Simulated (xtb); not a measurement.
**GFN1-xTB run of C2H8P2Se (SMILES C[PH](=[Se])CP)**

What is the vertical ionisation energy of C2H8P2Se at GFN1-xTB? 

The results are computed with xtb 6.7.1.

13 further runs of the same task are left out: 13 set aside as unsound or not needed.

### Step 1. The molecule

The species is C2H8P2Se (13 atoms), meant as a singlet with charge 0. SMILES: `C[PH](=[Se])CP`. The shape comes from GFN2-xTB, which is rough for such elements, and wasn't checked as a minimum. This is one conformer, not always the lowest.

Bond lengths: C1–P2 1.823 Å, P2–Se3 2.077 Å, P2–C4 1.839 Å, C4–P5 1.869 Å, C1–H6 1.090 Å, C1–H7 1.091 Å, C1–H8 1.090 Å, P2–H9 1.401 Å, C4–H10 1.094 Å, C4–H11 1.096 Å, P5–H12 1.395 Å, P5–H13 1.392 Å. Some angles: C1–P2–Se3 116.1°, C1–P2–C4 105.6°, Se3–P2–C4 114.5°, P2–C4–P5 112.2°, C1–P2–H9 102.0°, Se3–P2–H9 115.4°, C4–P2–H9 101.6°, P2–C1–H6 111.2°, P2–C1–H7 107.9°, P2–C1–H8 108.4°.

### Step 2. Energy and forces at GFN1-xTB

Input file detailed.inp:

```
$chrg 0
$spin 0
$end
```

Input file input.xyz:

```xyz
13

C     -1.65942    -0.58287     0.53670
P      0.13931    -0.86159     0.64298
Se     0.74991    -2.84332     0.75972
C      0.86814     0.07795    -0.75924
P      0.40961     1.88950    -0.70977
H     -1.89058     0.47972     0.46932
H     -2.02818    -1.10553    -0.34741
H     -2.12752    -1.01996     1.41880
H      0.49395    -0.05925     1.73490
H      1.95164    -0.07279    -0.74631
H      0.47363    -0.37331    -1.67724
H      1.27035     2.20256     0.34189
H      1.34914     2.26890    -1.66434
```

On the command line:

```
$ xtb input.xyz --gfn1 -I detailed.inp --grad > out.txt
```

What it wrote:

```text
* xtb version 6.7.1
[...]
[WARNING] Please study the warnings concerning your input carefully
-1- prog_main_parseArguments: The use of '--gfn1' is discouraged, please use '--gfn 1' next time
########################################################################
[...]
          :  # basis functions                  54          :
[...]
          :  # electrons                        32          :
[...]
          :  Hamiltonian                  GFN1-xTB          :
[...]
          :  net charge                          0          :
          :  unpaired electrons                  0          :
[...]
   *** convergence criteria satisfied after 12 iterations ***
[...]
         ::                     SUMMARY                     ::
         :::::::::::::::::::::::::::::::::::::::::::::::::::::
         :: total energy             -17.174758308971 Eh    ::
         :: gradient norm              0.038531325049 Eh/a0 ::
         :: HOMO-LUMO gap              4.286884252640 eV    ::
         ::.................................................::
         :: SCC energy               -17.320241673598 Eh    ::
         :: -> electrostatic           0.003019142639 Eh    ::
         :: repulsion energy           0.152154954622 Eh    ::
         :: dispersion energy         -0.006671589994 Eh    ::
         :: halogen bond corr.         0.000000000000 Eh    ::
         :: add. restraining           0.000000000000 Eh    ::
         :: total charge               0.000000000000 e     ::
         :::::::::::::::::::::::::::::::::::::::::::::::::::::
[...]
        16        2.0000           -0.3619152              -9.8482 (HOMO)
        17                         -0.2043751              -5.5613 (LUMO)
[...]
     #   Z sym  total        # sym  WBO       # sym  WBO       # sym  WBO
 ---------------------------------------------------------------------------
     1   6 C    3.996 --     6 H    0.973     8 H    0.972     7 H    0.972
                             2 P    0.927
     2  15 P    4.550 --     3 Se   1.725     1 C    0.927     4 C    0.905
                             9 H    0.880
     3  34 Se   1.990 --     2 P    1.725
     4   6 C    3.995 --     5 P    1.018    10 H    0.962    11 H    0.959
                             2 P    0.905
     5  15 P    3.089 --     4 C    1.018    12 H    0.990    13 H    0.986
     6   1 H    1.010 --     1 C    0.973
     7   1 H    1.006 --     1 C    0.972
     8   1 H    1.007 --     1 C    0.972
     9   1 H    0.999 --     2 P    0.880
    10   1 H    1.008 --     4 C    0.962
[...]
          | TOTAL ENERGY              -17.174758308971 Eh   |
          | GRADIENT NORM               0.038531325049 Eh/α |
          | HOMO-LUMO GAP               4.286884252640 eV   |
           -------------------------------------------------
[...]
```

Standard error:

```text
normal termination of xtb
```

Wall time 0.047 s (1 thread of AMD EPYC 9R14 (Zen 4), shared host).

### Step 3. The doublet cation, same level

Input file coord:

```
$coord
     -3.135849325726     -1.101464666261      1.014216011087  c
      0.263257746422     -1.628169131716      1.215056103612  p
      1.417124518118     -5.373096084671      1.435662731401  se
      1.640546837833      0.147304151415     -1.434755662861  c
      0.774050717908      3.570637512480     -1.341270911476  p
     -3.572678416695      0.906539416505      0.886886264809  h
     -3.832704731443     -2.089148922558     -0.656509752956  h
     -4.020430124664     -1.927445058073      2.681143425619  h
      0.933430219259     -0.111966272884      3.278485853613  h
      3.688065093865     -0.137553164612     -1.410321504069  h
      0.895030984407     -0.705453659584     -3.169524245267  h
      2.400613582418      4.162235173056      0.646078464748  h
      2.549505103778      4.287599604163     -3.145146778260  h
$end
```

On the command line:

```
$ xtb --grad --gfn1 -c 1 -u 1 -- coord | tee run.log
```

What it wrote:

```text
* xtb version 6.7.1
[...]
[WARNING] Please study the warnings concerning your input carefully
-1- prog_main_parseArguments: The use of '--gfn1' is discouraged, please use '--gfn 1' next time
########################################################################
[...]
          :  # basis functions                  54          :
[...]
          :  # electrons                        31          :
[...]
          :  Hamiltonian                  GFN1-xTB          :
[...]
          :  net charge                          1          :
          :  unpaired electrons                  1          :
[...]
   *** convergence criteria satisfied after 34 iterations ***
[...]
         ::                     SUMMARY                     ::
         :::::::::::::::::::::::::::::::::::::::::::::::::::::
         :: total energy             -16.682967480693 Eh    ::
         :: gradient norm              0.033998829933 Eh/a0 ::
         :: HOMO-LUMO gap              5.290973863529 eV    ::
         ::.................................................::
         :: SCC energy               -16.828450845317 Eh    ::
         :: -> electrostatic           0.102677054378 Eh    ::
         :: repulsion energy           0.152154954618 Eh    ::
         :: dispersion energy         -0.006671589994 Eh    ::
         :: halogen bond corr.         0.000000000000 Eh    ::
         :: add. restraining           0.000000000000 Eh    ::
         :: total charge               1.000000000000 e     ::
         :::::::::::::::::::::::::::::::::::::::::::::::::::::
[...]
        16        1.4203           -0.6135890             -16.6966 (HOMO)
        17                         -0.4191493             -11.4056 (LUMO)
[...]
     #   Z sym  total        # sym  WBO       # sym  WBO       # sym  WBO
 ---------------------------------------------------------------------------
     1   6 c    3.955 --     2 p    0.959     7 h    0.953     8 h    0.952
                             6 h    0.951
     2  15 p    4.334 --     3 se   1.424     1 c    0.959     4 c    0.919
                             9 h    0.857
     3  34 se   1.669 --     2 p    1.424
     4   6 c    3.919 --     5 p    0.974    11 h    0.943    10 h    0.938
                             2 p    0.919
     5  15 p    2.979 --     4 c    0.974    12 h    0.953    13 h    0.930
     6   1 h    0.996 --     1 c    0.951
     7   1 h    0.991 --     1 c    0.953
     8   1 h    0.990 --     1 c    0.952
     9   1 h    0.968 --     2 p    0.857
    10   1 h    0.983 --     4 c    0.938
[...]
          | TOTAL ENERGY              -16.682967480693 Eh   |
          | GRADIENT NORM               0.033998829933 Eh/α |
          | HOMO-LUMO GAP               5.290973863529 eV   |
           -------------------------------------------------
[...]
```

Standard error:

```text
normal termination of xtb
```

Run time: 0.051 s. Hardware: 1 thread of AMD EPYC 9R14 (Zen 4), shared host.

### Step 4. Outcome

Level: GFN1-xTB.

| quantity | value |
| --- | --- |
| singlet C2H8P2Se: total energy | -17.17476 Eh |
| singlet C2H8P2Se: dipole moment | 3.48 D |
| singlet C2H8P2Se: HOMO energy | -9.85 eV |
| singlet C2H8P2Se: LUMO energy | -5.56 eV |
| singlet C2H8P2Se: HOMO–LUMO gap | 4.29 eV |
| singlet C2H8P2Se: dispersion energy | -17.52 kJ/mol |
| singlet C2H8P2Se: largest force on an atom | 1.666 eV/Å |
| doublet cation: total energy | -16.68297 Eh |
| doublet cation: HOMO energy (partly filled) | -16.70 eV |
| doublet cation: LUMO energy | -11.41 eV |
| doublet cation: dispersion energy | -17.52 kJ/mol |
| doublet cation: largest force on an atom | 1.405 eV/Å |
| vertical ionisation energy (to the doublet cation) | 13.382 eV |

What this shows: Removing an electron at fixed nuclei costs 13.38 eV (1291 kJ/mol). The largest force (singlet C2H8P2Se) is 1.67 eV/Å: the shape isn't a stationary point for this species at this level. No empirical shift is applied, and without it xTB methods put this difference several eV too high. Mulliken charges (doublet cation) run from -0.07 on C1 to +0.21 on Se3.
